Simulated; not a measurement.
# FeMoAs2: the cost of one run

Program: an electronic-structure code. Level of theory: DFT PBE, scalar-relativistic, plane waves, PAW. These are calculated values, not measurements.

## 1. The system as given

The structure is trigonal, space group P-3m1 (No. 164). Conventional cell: a = 3.937 Å, b = 3.937 Å, c = 5.389 Å, α = 90.00°, β = 90.00°, γ = 120.00°. Fe (site symmetry -3m) is surrounded by 6 As at 2.68 Å and 2 Mo at 2.69 Å. Mo (site symmetry -3m) is surrounded by 6 As at 2.60 Å and 2 Fe at 2.69 Å. Around As (site symmetry 3m) lie 3 Mo at 2.60 Å and 3 Fe at 2.68 Å.

Coordinates:

```cif
data_structure
_symmetry_space_group_name_H-M 'P 1'
_symmetry_Int_Tables_number 1
_cell_length_a 3.9367
_cell_length_b 3.9367
_cell_length_c 5.3885
_cell_angle_alpha 90.000
_cell_angle_beta 90.000
_cell_angle_gamma 120.000
_cell_volume 72.32
loop_
_atom_site_label
_atom_site_type_symbol
_atom_site_fract_x
_atom_site_fract_y
_atom_site_fract_z
_atom_site_occupancy
Fe1 Fe 0.00000 0.00000 0.50000 1
Mo1 Mo 0.00000 0.00000 0.00000 1
As1 As 0.33333 0.66667 0.23547 1
As2 As 0.66667 0.33333 0.76453 1
```

The cell is invented: species swapped into a database cell of Sn2PdAu (P-3m1, No. 164), with As on the Sn sites, Mo on the Pd sites and Fe on the Au sites. Lengths come from tabulated atomic sizes and are only a guess.

## 2. A first look at the guess

Contents of input.yaml:

```yaml
crystal:
  lattice:
    - [3.93671901, 0.0, 0.0]
    - [-1.96835951, 3.40929867, 0.0]
    - [0.0, 0.0, 5.38854153]
  atoms:
    - { symbol: Fe, position: [0.0, 0.0, 0.5], spin: 4.0 }
    - { symbol: Mo, position: [0.0, 0.0, 0.0] }
    - { symbol: As, position: [0.33333333, 0.66666667, 0.23546962] }
    - { symbol: As, position: [0.66666667, 0.33333333, 0.76453038] }
basis:
  ecutwfc: 420
kpoints:
  mp_grid: { grid: [6, 6, 4] }
hamiltonian:
  xc: pbe
scf:
  occupations: { method: gaussian, width: 0.1 }
  lower_state_search: "off"
output:
  forces: true
  stress: true
  eigenvalues: true
  populations: true
magnetization:
  spin_polarized: true
```

The run is started by

```
dft run input.yaml --threads 1 --pin off --max-ram 2560MiB --backend cpu --events-out ev --progress --plain --runs-dir out
```

Q: Estimate wall time and peak memory on 1 thread of Intel Xeon Platinum 8259CL at 2.50GHz (Skylake/Cascade Lake), shared host.

About 14 s, with a peak of 0.44 GiB.
